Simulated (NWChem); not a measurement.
Molecule: C$_{2}$H$_{2}$ClF; SMILES C=C(F)Cl

```xyz
6

C     -1.1880     1.1533     0.0000
C     -0.0630     0.4523     0.0000
F      1.1463     1.0130     0.0000
Cl     0.0341    -1.2843     0.0000
H     -2.1515     0.6624     0.0000
H     -1.1403     2.2362     0.0000
```
Atoms are numbered in this order, from 1.

Computed with NWChem. The geometry was optimised at B3LYP/6-31G* (spherical d). GIAO values for the isolated, static molecule; σ is the absolute isotropic shielding, δ = σ(reference) − σ with the isolated reference molecule computed at the same levels (13C: tetramethylsilane, 19F: trichlorofluoromethane, 1H: tetramethylsilane).

For level PBE0/pcSseg-1:

```yaml
"δ C1 (ppm)": 96.3
"δ C2 (ppm)": 168.0
"δ F3 (ppm)": -64.8
"δ H5 (ppm)": 4.73
"δ H6 (ppm)": 4.99
```

### Question
What are these values for level KT2/pcSseg-1?

### Answer
| Property | Value |
|---|---|
| δ C1 (ppm) | 86.4 |
| δ C2 (ppm) | 159.8 |
| δ F3 (ppm) | -84.1 |
| δ H5 (ppm) | 4.42 |
| δ H6 (ppm) | 4.71 |
